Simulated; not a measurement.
# CHI2: search for lower mean-field states from a Python script

Wanted for CHI2: a search for lower mean-field states.

All numbers are computed with the Python package of the program. Level of theory: PBE0/def2-SVP.

### Step 1. Starting point

Bond lengths: I1–C2 1.968 Å, C2–I3 2.002 Å, C2–H4 1.140 Å. Angles: I1–C2–I3 118.1°, I1–C2–H4 123.7°, I3–C2–H4 118.2°.

No structure file is read: the coordinates are typed or built in the script.

### Step 2. The code

Input file chi2.py:

```python
# -*- coding: utf-8 -*-
"""Does a wider search find a lower mean-field state of CHI2?"""

import dft as az
from ase import Atoms
import numpy as np

params = {
    "basis_set": "def2-SVP",
    "xc": "pbe0",
}


def main():
    atoms = Atoms(["I", "C", "I", "H"], positions=[
        (-1.7128, 0.1668, -0.7269),
        (0.1222, 0.1845, -0.0166),
        (0.8321, -1.4997, 0.7993),
        (0.8141, 1.0881, -0.076),
    ])
    geometry = az.Crystal.molecule_from_ase(atoms)
    symbols = [site.symbol for site in geometry.cartesian_sites]

    start = np.array([site.position_ang for site in geometry.cartesian_sites])
    for factor in [1.0, 1.5]:
        xyz = (start - start.mean(axis=0)) * factor
        scaled = az.Crystal.molecule()
        for symbol, place in zip(symbols, xyz):
            scaled = scaled.atom(symbol, place.tolist())
        setup = scaled.calculation()
        setup = setup.basis(gaussian=params["basis_set"])
        setup = setup.functional(params["xc"])
        setup = setup.spin("collinear", total=1)
        for search in ("off", "standard"):
            try:
                rep = setup.scf(lower_state_search=search).run(threads=1, backend="cpu").report
            except az.DftError as error:
                print(f"x{factor} search {search}: {type(error).__name__}")
                continue
            state = rep["mean_field"]["state"]
            print(f"all distances x{factor}, search {search:8s} E = {rep['free_energy_ev']:.5f} eV  <S^2> = {abs(state['spin_squared']):.3f}  other states met: {len(rep['mean_field']['others'])}")


if __name__ == "__main__":
    main()
```

### Step 3. The input behind the calls

The engine receives this input (first run):

```yaml
crystal:
  periodic: [false, false, false]
  atoms:
    - { symbol: I, position_ang: [-1.7267000000000001, 0.181875, -0.72185] }
    - { symbol: C, position_ang: [0.10830000000000001, 0.199575, -0.011550000000000019] }
    - { symbol: I, position_ang: [0.8181999999999999, -1.484625, 0.80435] }
    - { symbol: H, position_ang: [0.8002, 1.103175, -0.07095000000000001] }
basis:
  gaussian:
    orbitals: def2-SVP
hamiltonian:
  xc: pbe0
magnetization:
  spin_polarized: true
  initial_magnetization: 1.0
scf:
  lower_state_search: "off"
```

### Step 4. Launch

The run is started by

```
python chi2.py
```

Log:

```text
all distances x1.0, search off      E = -17251.44034 eV  <S^2> = 0.756  other states met: 0
all distances x1.0, search standard E = -17251.44034 eV  <S^2> = 0.756  other states met: 0
all distances x1.5, search off      E = -17244.97143 eV  <S^2> = 1.109  other states met: 0
all distances x1.5, search standard E = -17244.97143 eV  <S^2> = 1.109  other states met: 8
```

Run time: 34 s. Hardware: 1 thread of Arm Neoverse V2, shared host; peak memory 0.3 GiB.

### Step 5. Inputs of later runs

The engine's inputs for the other runs:

Run 2, against run 1:

```diff
@@ -17 +17 @@
-  lower_state_search: "off"
+  lower_state_search: standard
```

Run 3, against run 1:

```diff
@@ -4,4 +4,4 @@
-    - { symbol: I, position_ang: [-1.7267000000000001, 0.181875, -0.72185] }
-    - { symbol: C, position_ang: [0.10830000000000001, 0.199575, -0.011550000000000019] }
-    - { symbol: I, position_ang: [0.8181999999999999, -1.484625, 0.80435] }
-    - { symbol: H, position_ang: [0.8002, 1.103175, -0.07095000000000001] }
+    - { symbol: I, position_ang: [-2.59005, 0.2728125, -1.082775] }
+    - { symbol: C, position_ang: [0.16245, 0.2993625, -0.017325000000000028] }
+    - { symbol: I, position_ang: [1.2272999999999998, -2.2269375, 1.206525] }
+    - { symbol: H, position_ang: [1.2003, 1.6547625, -0.10642500000000002] }
```

Run 4, against run 1:

```diff
@@ -4,4 +4,4 @@
-    - { symbol: I, position_ang: [-1.7267000000000001, 0.181875, -0.72185] }
-    - { symbol: C, position_ang: [0.10830000000000001, 0.199575, -0.011550000000000019] }
-    - { symbol: I, position_ang: [0.8181999999999999, -1.484625, 0.80435] }
-    - { symbol: H, position_ang: [0.8002, 1.103175, -0.07095000000000001] }
+    - { symbol: I, position_ang: [-2.59005, 0.2728125, -1.082775] }
+    - { symbol: C, position_ang: [0.16245, 0.2993625, -0.017325000000000028] }
+    - { symbol: I, position_ang: [1.2272999999999998, -2.2269375, 1.206525] }
+    - { symbol: H, position_ang: [1.2003, 1.6547625, -0.10642500000000002] }
@@ -17 +17 @@
-  lower_state_search: "off"
+  lower_state_search: standard
```

### Step 6. Run by run

The 4 runs, in the order started:

| run | search | energy from run 1 (eV) | <S²> | SCF cycles | CPU time (s) |
| --- | --- | --- | --- | --- | --- |
| 1 | off | 0.0000 | 0.76 | 20 | 2.4 |
| 2 | standard | 0.0000 | 0.76 | 18 | 4.2 |
| 3 | off | 6.4689 | 1.11 | 14 | 3.2 |
| 4 | standard | 6.4689 | 1.11 | 78 | 24 |

### Step 7. What came out

| quantity | value |
| --- | --- |
| lower state found by the search | none |
| runs compared | 4 |

The search finds no state below that of the single start. The dearest, run 4, took some 9.9 times as long as run 1. What to keep in mind:
- Total energies depend on the basis set; only differences at equal settings carry meaning.
- The count of other states can hold repeated and symmetry-equivalent ends of the search; scaling all distances is a test, and for more than two atoms no physical path.
- The geometry comes from a force field and isn't relaxed at this level.
- def2 sets replace the cores of elements past krypton by effective core potentials.
- The species is open-shell (spin multiplicity 2).
- The expectation value of S² is noticeably off S(S+1) in at least one run, so that state is spin-contaminated.
